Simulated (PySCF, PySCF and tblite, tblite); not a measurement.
# C₃H₇B: a scan of ring puckering, part 2 of 4

PySCF and tblite. Atoms count from 0. The steps go on from the part before.

## 11. Shieldings, coordinate held at -31: PBE0/pcSseg-2

Job settings and geometry (Å):

```
{"job": {"kind": "nmr", "xc": "PBE0", "basis": "pcSseg-2", "every": 1, "pop": false}, "charge": 0, "multiplicity": 1}
B      1.174392     0.053656    -0.086812
C      0.162605    -1.138089    -0.044058
C     -0.809562     0.047825    -0.288974
C      0.095636     1.037369     0.490676
H      2.080761     0.255475    -0.792746
H     -0.069751    -1.589694     0.915323
H      0.186854    -1.924409    -0.796950
H     -0.887071     0.303557    -1.343868
H     -1.812610    -0.082354     0.116376
H      0.069155     2.082360     0.186525
H     -0.147171     0.981377     1.547099
```

What it wrote:

```text
coarse grid: 8688 points
cycle   1  E = -143.1543976309  dE =  3.908e-01  |g| = 4.015e-01  |ddm| = 2.068e+00
cycle   2  E = -143.1349768989  dE =  1.942e-02  |g| = 4.924e-01  |ddm| = 7.004e-01
cycle   3  E = -143.1980008740  dE = -6.302e-02  |g| = 3.214e-02  |ddm| = 3.710e-01
cycle   4  E = -143.1981819405  dE = -1.811e-04  |g| = 1.516e-02  |ddm| = 2.986e-02
cycle   5  E = -143.1982329184  dE = -5.098e-05  |g| = 5.175e-03  |ddm| = 1.276e-02
cycle   6  E = -143.1982393067  dE = -6.388e-06  |g| = 3.505e-04  |ddm| = 3.275e-03
final grid: 82440 points
cycle   7  E = -143.2012426379  dE = -8.824e-05  |g| = 7.744e-03  |ddm| = 4.480e-02
cycle   8  E = -143.2012335392  dE =  9.099e-06  |g| = 9.891e-03  |ddm| = 1.233e-02
cycle   9  E = -143.2012582266  dE = -2.469e-05  |g| = 3.506e-04  |ddm| = 6.658e-03
cycle  10  E = -143.2012582451  dE = -1.855e-08  |g| = 2.293e-04  |ddm| = 5.126e-04
cycle  11  E = -143.2012582583  dE = -1.316e-08  |g| = 4.759e-05  |ddm| = 1.884e-04
cycle  12  E = -143.2012582588  dE = -5.180e-10  |g| = 7.515e-06  |ddm| = 3.285e-05
converged SCF energy = -143.2012582588

GIAO shielding tensors (ppm)
atom      isotropic    diamagn.    paramagn.     s11        s22        s33       span
  0 B       27.085     194.744    -167.660    -24.097    -20.653    126.004    150.101
  1 C      152.171     248.582     -96.411    105.304    160.286    190.924     85.620
  2 C      185.682     246.407     -60.725    160.667    191.756    204.623     43.956
  3 C      152.197     248.578     -96.381    105.693    160.040    190.859     85.165
  4 H       24.538      30.323      -5.785     21.510     25.130     26.974      5.464
  5 H       29.621      31.199      -1.579     25.080     28.335     35.448     10.369
  6 H       29.969      30.036      -0.067     25.760     27.504     36.643     10.883
  7 H       31.068      31.415      -0.347     27.091     27.282     38.832     11.742
  8 H       29.131      30.019      -0.888     25.238     26.509     35.646     10.408
  9 H       29.982      30.059      -0.077     25.788     27.518     36.639     10.851
 10 H       29.640      31.212      -1.572     25.105     28.342     35.472     10.366
```

Run time: 23 s. Hardware: 1 thread of Intel Xeon Platinum 8488C, shared host; peak memory 0.97 GiB.

Key values: HOMO -7.99 eV, LUMO -0.84 eV; dipole 0.68 D.

## 12. Shieldings, coordinate held at -15.6: PBE0/pcSseg-2

Job settings and geometry (Å):

```
{"job": {"kind": "nmr", "xc": "PBE0", "basis": "pcSseg-2", "every": 1, "pop": false}, "charge": 0, "multiplicity": 1}
B      1.226097     0.035962    -0.011322
C      0.145235    -1.099966    -0.167747
C     -0.915639     0.022955    -0.198660
C      0.084634     1.057515     0.363791
H      2.360849     0.129514    -0.263989
H      0.014814    -1.727715     0.712725
H      0.162479    -1.767333    -1.029511
H     -1.213273     0.263218    -1.217483
H     -1.812631    -0.148283     0.396854
H      0.054164     2.048231    -0.089534
H     -0.068054     1.196717     1.433344
```

What it wrote:

```text
coarse grid: 8688 points
cycle   1  E = -143.1499549143  dE =  3.518e-01  |g| = 4.171e-01  |ddm| = 2.076e+00
cycle   2  E = -143.1279080126  dE =  2.205e-02  |g| = 5.133e-01  |ddm| = 7.655e-01
cycle   3  E = -143.1966322764  dE = -6.872e-02  |g| = 3.065e-02  |ddm| = 4.166e-01
cycle   4  E = -143.1968101669  dE = -1.779e-04  |g| = 1.145e-02  |ddm| = 2.424e-02
cycle   5  E = -143.1968346893  dE = -2.452e-05  |g| = 5.038e-03  |ddm| = 9.774e-03
cycle   6  E = -143.1968407109  dE = -6.022e-06  |g| = 2.242e-04  |ddm| = 3.141e-03
final grid: 82440 points
cycle   7  E = -143.2006042051  dE = -7.961e-05  |g| = 7.557e-03  |ddm| = 3.770e-02
cycle   8  E = -143.2005959469  dE =  8.258e-06  |g| = 9.522e-03  |ddm| = 1.234e-02
cycle   9  E = -143.2006189867  dE = -2.304e-05  |g| = 3.086e-04  |ddm| = 6.884e-03
cycle  10  E = -143.2006190036  dE = -1.690e-08  |g| = 1.278e-04  |ddm| = 2.991e-04
cycle  11  E = -143.2006190070  dE = -3.394e-09  |g| = 5.299e-05  |ddm| = 1.172e-04
cycle  12  E = -143.2006190077  dE = -6.627e-10  |g| = 3.973e-06  |ddm| = 3.328e-05
converged SCF energy = -143.2006190077

GIAO shielding tensors (ppm)
atom      isotropic    diamagn.    paramagn.     s11        s22        s33       span
  0 B       -5.425     193.500    -198.924    -77.812    -55.691    117.230    195.042
  1 C      155.983     248.809     -92.826    132.611    150.850    184.488     51.877
  2 C      167.541     245.437     -77.896    154.247    164.796    183.580     29.333
  3 C      156.007     248.788     -92.781    132.710    150.885    184.428     51.718
  4 H       22.775      29.937      -7.162     16.577     24.699     27.049     10.472
  5 H       29.732      30.638      -0.906     25.125     29.155     34.915      9.789
  6 H       29.843      29.817       0.026     25.386     28.728     35.416     10.029
  7 H       29.630      31.233      -1.602     26.415     28.333     34.143      7.727
  8 H       29.158      30.470      -1.313     25.452     27.703     34.318      8.866
  9 H       29.846      29.816       0.030     25.389     28.733     35.417     10.028
 10 H       29.731      30.638      -0.907     25.129     29.152     34.912      9.784
```

Wall time 25 s (1 thread of Intel Xeon Platinum 8488C, shared host); peak memory 0.82 GiB.

Key values: HOMO -8.04 eV, LUMO -1.07 eV; dipole 0.42 D.

## 13. Shieldings, coordinate held at 0: PBE0/pcSseg-2

Job settings and geometry (Å):

```
{"job": {"kind": "nmr", "xc": "PBE0", "basis": "pcSseg-2", "every": 1, "pop": false}, "charge": 0, "multiplicity": 1}
B      1.229526     0.007246     0.116049
C      0.150914    -1.079759    -0.260414
C     -0.942712    -0.001436    -0.095774
C      0.089909     1.085656     0.275271
H      2.389753     0.009081     0.236659
H      0.038075    -1.922369     0.421974
H      0.198463    -1.506158    -1.262737
H     -1.495784     0.209601    -1.009685
H     -1.657109    -0.219235     0.697025
H      0.103439     1.927989    -0.416909
H     -0.060392     1.509426     1.268271
```

What it wrote:

```text
coarse grid: 8688 points
cycle   1  E = -143.1485685302  dE =  3.439e-01  |g| = 4.220e-01  |ddm| = 2.096e+00
cycle   2  E = -143.1260367324  dE =  2.253e-02  |g| = 5.184e-01  |ddm| = 8.116e-01
cycle   3  E = -143.1962918404  dE = -7.026e-02  |g| = 3.021e-02  |ddm| = 4.437e-01
cycle   4  E = -143.1964685808  dE = -1.767e-04  |g| = 1.037e-02  |ddm| = 2.260e-02
cycle   5  E = -143.1964877720  dE = -1.919e-05  |g| = 4.741e-03  |ddm| = 8.922e-03
cycle   6  E = -143.1964931224  dE = -5.350e-06  |g| = 2.463e-04  |ddm| = 3.118e-03
final grid: 82440 points
cycle   7  E = -143.1998692626  dE = -7.786e-05  |g| = 7.325e-03  |ddm| = 3.928e-02
cycle   8  E = -143.1998615862  dE =  7.676e-06  |g| = 9.216e-03  |ddm| = 1.255e-02
cycle   9  E = -143.1998832188  dE = -2.163e-05  |g| = 2.864e-04  |ddm| = 6.974e-03
cycle  10  E = -143.1998832336  dE = -1.487e-08  |g| = 9.883e-05  |ddm| = 2.600e-04
cycle  11  E = -143.1998832353  dE = -1.705e-09  |g| = 5.001e-05  |ddm| = 9.757e-05
cycle  12  E = -143.1998832359  dE = -5.916e-10  |g| = 2.100e-06  |ddm| = 3.144e-05
converged SCF energy = -143.1998832359

GIAO shielding tensors (ppm)
atom      isotropic    diamagn.    paramagn.     s11        s22        s33       span
  0 B      -11.844     193.499    -205.344    -92.131    -59.827    116.424    208.555
  1 C      156.895     249.262     -92.367    146.156    154.421    170.108     23.952
  2 C      162.908     245.988     -83.080    154.971    155.063    178.691     23.720
  3 C      156.913     249.265     -92.352    146.323    154.346    170.071     23.748
  4 H       22.454      29.800      -7.346     15.644     24.563     27.155     11.511
  5 H       29.775      30.148      -0.373     25.120     29.274     34.931      9.811
  6 H       29.758      30.106      -0.349     25.122     29.239     34.913      9.790
  7 H       29.148      30.904      -1.756     25.777     28.471     33.198      7.421
  8 H       29.149      30.919      -1.770     25.787     28.463     33.196      7.410
  9 H       29.765      30.113      -0.348     25.111     29.258     34.926      9.815
 10 H       29.766      30.123      -0.357     25.120     29.256     34.921      9.800
```

It took 24 s on 1 thread of Intel Xeon Platinum 8488C, shared host; peak memory 0.82 GiB.

Key values: HOMO -8.01 eV, LUMO -1.06 eV; dipole 0.37 D.

## 14. Shieldings, coordinate held at 15.7: PBE0/pcSseg-2

Job settings and geometry (Å):

```
{"job": {"kind": "nmr", "xc": "PBE0", "basis": "pcSseg-2", "every": 1, "pop": false}, "charge": 0, "multiplicity": 1}
B      1.202775    -0.024771     0.239267
C      0.165017    -1.052074    -0.352675
C     -0.934050    -0.026510     0.004026
C      0.103156     1.104291     0.182386
H      2.266913    -0.113424     0.708225
H      0.054769    -2.044061     0.085266
H      0.224516    -1.189438    -1.431487
H     -1.698778     0.139988    -0.754740
H     -1.423095    -0.273506     0.944055
H      0.142455     1.732387    -0.706562
H     -0.055255     1.769297     1.031198
```

What it wrote:

```text
coarse grid: 8688 points
cycle   1  E = -143.1498579748  dE =  3.525e-01  |g| = 4.173e-01  |ddm| = 2.077e+00
cycle   2  E = -143.1277861103  dE =  2.207e-02  |g| = 5.136e-01  |ddm| = 7.656e-01
cycle   3  E = -143.1965778215  dE = -6.879e-02  |g| = 3.067e-02  |ddm| = 4.165e-01
cycle   4  E = -143.1967559456  dE = -1.781e-04  |g| = 1.146e-02  |ddm| = 2.426e-02
cycle   5  E = -143.1967805098  dE = -2.456e-05  |g| = 5.040e-03  |ddm| = 9.767e-03
cycle   6  E = -143.1967865335  dE = -6.024e-06  |g| = 2.245e-04  |ddm| = 3.139e-03
final grid: 82440 points
cycle   7  E = -143.2005798443  dE = -7.884e-05  |g| = 7.582e-03  |ddm| = 3.507e-02
cycle   8  E = -143.2005715323  dE =  8.312e-06  |g| = 9.569e-03  |ddm| = 1.266e-02
cycle   9  E = -143.2005947878  dE = -2.326e-05  |g| = 3.077e-04  |ddm| = 6.910e-03
cycle  10  E = -143.2005948048  dE = -1.700e-08  |g| = 1.278e-04  |ddm| = 3.173e-04
cycle  11  E = -143.2005948081  dE = -3.317e-09  |g| = 5.504e-05  |ddm| = 1.208e-04
cycle  12  E = -143.2005948089  dE = -7.185e-10  |g| = 3.445e-06  |ddm| = 3.479e-05
converged SCF energy = -143.2005948089

GIAO shielding tensors (ppm)
atom      isotropic    diamagn.    paramagn.     s11        s22        s33       span
  0 B       -5.411     193.502    -198.912    -77.793    -55.691    117.253    195.046
  1 C      156.016     248.799     -92.782    132.592    150.894    184.563     51.971
  2 C      167.589     245.455     -77.866    154.257    164.880    183.629     29.373
  3 C      156.038     248.787     -92.748    132.693    151.006    184.417     51.724
  4 H       22.776      29.939      -7.163     16.579     24.700     27.050     10.471
  5 H       29.848      29.828       0.020     25.388     28.735     35.420     10.032
  6 H       29.730      30.625      -0.895     25.120     29.155     34.914      9.794
  7 H       29.165      30.479      -1.314     25.459     27.709     34.327      8.868
  8 H       29.638      31.262      -1.624     26.422     28.340     34.152      7.730
  9 H       29.734      30.625      -0.890     25.130     29.156     34.918      9.788
 10 H       29.847      29.823       0.025     25.386     28.734     35.423     10.037
```

Run time: 23 s. Hardware: 1 thread of Intel Xeon Platinum 8488C, shared host; peak memory 0.82 GiB.

This run: HOMO -8.04 eV, LUMO -1.07 eV; dipole 0.42 D.

## 15. Shieldings, coordinate held at 31: PBE0/pcSseg-2

Job settings and geometry (Å):

```
{"job": {"kind": "nmr", "xc": "PBE0", "basis": "pcSseg-2", "every": 1, "pop": false}, "charge": 0, "multiplicity": 1}
B      1.138184    -0.043850     0.294988
C      0.203756    -1.030512    -0.479267
C     -0.847819    -0.051945     0.109660
C      0.138675     1.143719     0.058146
H      1.892019    -0.235036     1.164400
H      0.123442    -2.076498    -0.187922
H      0.168797    -0.971148    -1.562629
H     -1.753550     0.068462    -0.483780
H     -1.126703    -0.314179     1.128335
H      0.092827     1.596010    -0.927559
H      0.009762     1.926837     0.803253
```

What it wrote:

```text
coarse grid: 8688 points
cycle   1  E = -143.1544690681  dE =  3.917e-01  |g| = 4.017e-01  |ddm| = 2.067e+00
cycle   2  E = -143.1349775864  dE =  1.949e-02  |g| = 4.928e-01  |ddm| = 7.023e-01
cycle   3  E = -143.1981039336  dE = -6.313e-02  |g| = 3.212e-02  |ddm| = 3.719e-01
cycle   4  E = -143.1982849010  dE = -1.810e-04  |g| = 1.514e-02  |ddm| = 2.990e-02
cycle   5  E = -143.1983356550  dE = -5.075e-05  |g| = 5.176e-03  |ddm| = 1.276e-02
cycle   6  E = -143.1983420446  dE = -6.390e-06  |g| = 3.475e-04  |ddm| = 3.275e-03
final grid: 82440 points
cycle   7  E = -143.2012109845  dE = -8.529e-05  |g| = 7.734e-03  |ddm| = 4.130e-02
cycle   8  E = -143.2012017264  dE =  9.258e-06  |g| = 9.900e-03  |ddm| = 1.222e-02
cycle   9  E = -143.2012264636  dE = -2.474e-05  |g| = 3.462e-04  |ddm| = 6.614e-03
cycle  10  E = -143.2012264824  dE = -1.886e-08  |g| = 2.164e-04  |ddm| = 4.476e-04
cycle  11  E = -143.2012264940  dE = -1.163e-08  |g| = 4.823e-05  |ddm| = 1.866e-04
cycle  12  E = -143.2012264946  dE = -5.391e-10  |g| = 6.144e-06  |ddm| = 3.229e-05
converged SCF energy = -143.2012264946

GIAO shielding tensors (ppm)
atom      isotropic    diamagn.    paramagn.     s11        s22        s33       span
  0 B       27.027     194.753    -167.726    -24.201    -20.692    125.973    150.174
  1 C      152.195     248.571     -96.376    105.356    160.433    190.795     85.438
  2 C      185.661     246.448     -60.787    160.613    191.819    204.551     43.938
  3 C      152.160     248.564     -96.405    105.631    160.067    190.781     85.149
  4 H       24.535      30.328      -5.792     21.503     25.128     26.975      5.473
  5 H       29.972      30.046      -0.074     25.748     27.518     36.651     10.903
  6 H       29.620      31.176      -1.557     25.085     28.333     35.441     10.357
  7 H       29.137      30.038      -0.902     25.252     26.512     35.646     10.394
  8 H       31.072      31.455      -0.383     27.094     27.290     38.831     11.737
  9 H       29.635      31.193      -1.557     25.106     28.338     35.462     10.356
 10 H       29.982      30.070      -0.088     25.781     27.527     36.638     10.857
```

Wall time 23 s (1 thread of Intel Xeon Platinum 8488C, shared host); peak memory 0.82 GiB.

Key values: HOMO -7.99 eV, LUMO -0.84 eV; dipole 0.68 D.

## 16. Couplings, coordinate held at -37.9: B3LYP/6-31G*+pcJ-1

Job settings and geometry (Å):

```
{"job": {"kind": "j", "xc": "B3LYP", "basis": {"default": "6-31G*", "H": "pcJ-1"}, "nuclei": ["H"], "every": 1, "pop": false}, "charge": 0, "multiplicity": 1}
B      1.137971     0.061032    -0.138359
C      0.168232    -1.148245     0.006864
C     -0.753255     0.061223    -0.326990
C      0.097082     1.025603     0.539354
H      1.934835     0.287122    -0.957782
H     -0.086351    -1.520572     0.992601
H      0.175286    -1.978341    -0.697320
H     -0.753550     0.319950    -1.384598
H     -1.785488    -0.055018     0.001523
H      0.054884     2.084632     0.295137
H     -0.158609     0.888113     1.583090
```

What it wrote:

```text
coarse grid: 8688 points
cycle   1  E = -143.3238683568  dE =  4.054e-01  |g| = 4.336e-01  |ddm| = 2.592e+00
cycle   2  E = -143.2954745028  dE =  2.839e-02  |g| = 5.474e-01  |ddm| = 8.882e-01
cycle   3  E = -143.3764175019  dE = -8.094e-02  |g| = 3.355e-02  |ddm| = 5.113e-01
cycle   4  E = -143.3766556616  dE = -2.382e-04  |g| = 1.632e-02  |ddm| = 5.496e-02
cycle   5  E = -143.3767249482  dE = -6.929e-05  |g| = 4.728e-03  |ddm| = 1.859e-02
cycle   6  E = -143.3767304531  dE = -5.505e-06  |g| = 8.472e-04  |ddm| = 4.300e-03
final grid: 82440 points
cycle   7  E = -143.3460005593  dE = -3.479e-05  |g| = 6.759e-03  |ddm| = 2.193e-02
cycle   8  E = -143.3459922095  dE =  8.350e-06  |g| = 8.831e-03  |ddm| = 1.265e-02
cycle   9  E = -143.3460126536  dE = -2.044e-05  |g| = 2.777e-04  |ddm| = 7.495e-03
cycle  10  E = -143.3460126679  dE = -1.431e-08  |g| = 1.708e-04  |ddm| = 4.810e-04
cycle  11  E = -143.3460126751  dE = -7.191e-09  |g| = 3.803e-05  |ddm| = 1.645e-04
cycle  12  E = -143.3460126755  dE = -3.650e-10  |g| = 5.558e-06  |ddm| = 3.540e-05
converged SCF energy = -143.3460126755

Indirect spin-spin couplings (Hz)
  i      j    bonds     total        FC       PSO       DSO        SD
  4 H    5 H    3      2.772     3.667     1.298    -2.192         -
  4 H    6 H    3      2.851     3.152     0.490    -0.790         -
  4 H    7 H    4      1.169     1.089    -0.004     0.084         -
  4 H    8 H    4     -3.520    -2.830     1.464    -2.154         -
  4 H    9 H    3      2.596     2.887     0.481    -0.773         -
  4 H   10 H    3      2.543     3.424     1.289    -2.169         -
  5 H    6 H    2    -13.287   -12.857     2.250    -2.680         -
  5 H    7 H    3     14.869    15.778     2.013    -2.922         -
  5 H    8 H    3     19.187    19.192     0.223    -0.228         -
  5 H    9 H    4     -0.583     0.080     1.403    -2.066         -
  5 H   10 H    4      0.169    -0.149    -0.690     1.008         -
  6 H    7 H    3      6.323     6.448     0.410    -0.536         -
  6 H    8 H    3      1.199     1.698     1.043    -1.542         -
  6 H    9 H    4      7.784     8.449     1.465    -2.130         -
  6 H   10 H    4     -0.689    -0.027     1.400    -2.063         -
  7 H    8 H    2    -16.189   -15.749     2.042    -2.483         -
  7 H    9 H    3      6.496     6.622     0.411    -0.536         -
  7 H   10 H    3     15.036    15.953     2.019    -2.936         -
  8 H    9 H    3      1.142     1.653     1.065    -1.576         -
  8 H   10 H    3     18.955    18.969     0.240    -0.254         -
  9 H   10 H    2    -13.022   -12.583     2.265    -2.704         -
```

Wall time 6 s (1 thread of Intel Xeon Platinum 8488C, shared host); peak memory 0.54 GiB.

Key values: HOMO -7.66 eV, LUMO -0.39 eV; dipole 0.91 D.

## 17. Couplings, coordinate held at -7.9: B3LYP/6-31G*+pcJ-1

Job settings and geometry (Å):

```
{"job": {"kind": "j", "xc": "B3LYP", "basis": {"default": "6-31G*", "H": "pcJ-1"}, "nuclei": ["H"], "every": 1, "pop": false}, "charge": 0, "multiplicity": 1}
B      1.232414     0.022585     0.050610
C      0.147617    -1.090472    -0.215168
C     -0.932766     0.011416    -0.147809
C      0.087235     1.072627     0.320878
H      2.395413     0.073773    -0.024792
H      0.026140    -1.828930     0.577190
H      0.181251    -1.649160    -1.150656
H     -1.354417     0.241129    -1.124603
H     -1.751081    -0.182990     0.544753
H      0.078074     2.003535    -0.246389
H     -0.061458     1.348664     1.364945
```

What it wrote:

```text
coarse grid: 8688 points
cycle   1  E = -143.3194719547  dE =  3.287e-01  |g| = 4.604e-01  |ddm| = 2.636e+00
cycle   2  E = -143.2865417357  dE =  3.293e-02  |g| = 5.801e-01  |ddm| = 9.709e-01
cycle   3  E = -143.3778617980  dE = -9.132e-02  |g| = 2.856e-02  |ddm| = 5.724e-01
cycle   4  E = -143.3780465884  dE = -1.848e-04  |g| = 9.183e-03  |ddm| = 3.549e-02
cycle   5  E = -143.3780618606  dE = -1.527e-05  |g| = 4.918e-03  |ddm| = 1.094e-02
cycle   6  E = -143.3780679236  dE = -6.063e-06  |g| = 1.731e-04  |ddm| = 3.916e-03
final grid: 82440 points
cycle   7  E = -143.3486484985  dE = -2.784e-05  |g| = 6.523e-03  |ddm| = 1.821e-02
cycle   8  E = -143.3486411229  dE =  7.376e-06  |g| = 8.412e-03  |ddm| = 1.310e-02
cycle   9  E = -143.3486597929  dE = -1.867e-05  |g| = 1.915e-04  |ddm| = 7.478e-03
cycle  10  E = -143.3486598000  dE = -7.175e-09  |g| = 7.632e-05  |ddm| = 2.323e-04
cycle  11  E = -143.3486598012  dE = -1.171e-09  |g| = 3.250e-05  |ddm| = 8.288e-05
cycle  12  E = -143.3486598015  dE = -2.701e-10  |g| = 3.487e-06  |ddm| = 2.855e-05
converged SCF energy = -143.3486598015

Indirect spin-spin couplings (Hz)
  i      j    bonds     total        FC       PSO       DSO        SD
  4 H    5 H    3     -2.024    -1.550     0.859    -1.332         -
  4 H    6 H    3     -0.760    -0.399     0.704    -1.064         -
  4 H    7 H    4      0.368     0.968     0.900    -1.500         -
  4 H    8 H    4      1.797     2.512     1.137    -1.852         -
  4 H    9 H    3     -0.764    -0.403     0.704    -1.065         -
  4 H   10 H    3     -2.020    -1.547     0.858    -1.330         -
  5 H    6 H    2    -22.739   -22.457     2.136    -2.419         -
  5 H    7 H    3      6.238     7.044     1.726    -2.533         -
  5 H    8 H    3     13.368    13.275     0.114    -0.021         -
  5 H    9 H    4     -5.266    -4.514     1.505    -2.256         -
  5 H   10 H    4      7.386     7.645     0.509    -0.768         -
  6 H    7 H    3     10.062     9.987     0.143    -0.068         -
  6 H    8 H    3      3.515     4.186     1.436    -2.107         -
  6 H    9 H    4     11.002    11.528     1.028    -1.555         -
  6 H   10 H    4     -5.264    -4.512     1.504    -2.256         -
  7 H    8 H    2    -12.680   -12.230     2.084    -2.534         -
  7 H    9 H    3     10.064     9.988     0.142    -0.066         -
  7 H   10 H    3      6.244     7.051     1.727    -2.534         -
  8 H    9 H    3      3.511     4.182     1.435    -2.106         -
  8 H   10 H    3     13.352    13.260     0.115    -0.023         -
  9 H   10 H    2    -22.693   -22.408     2.138    -2.423         -
```

Wall time 5.9 s (1 thread of Intel Xeon Platinum 8488C, shared host); peak memory 0.55 GiB.

This run: HOMO -7.68 eV, LUMO -0.99 eV; dipole 0.42 D.

[end of part 2 of 4]
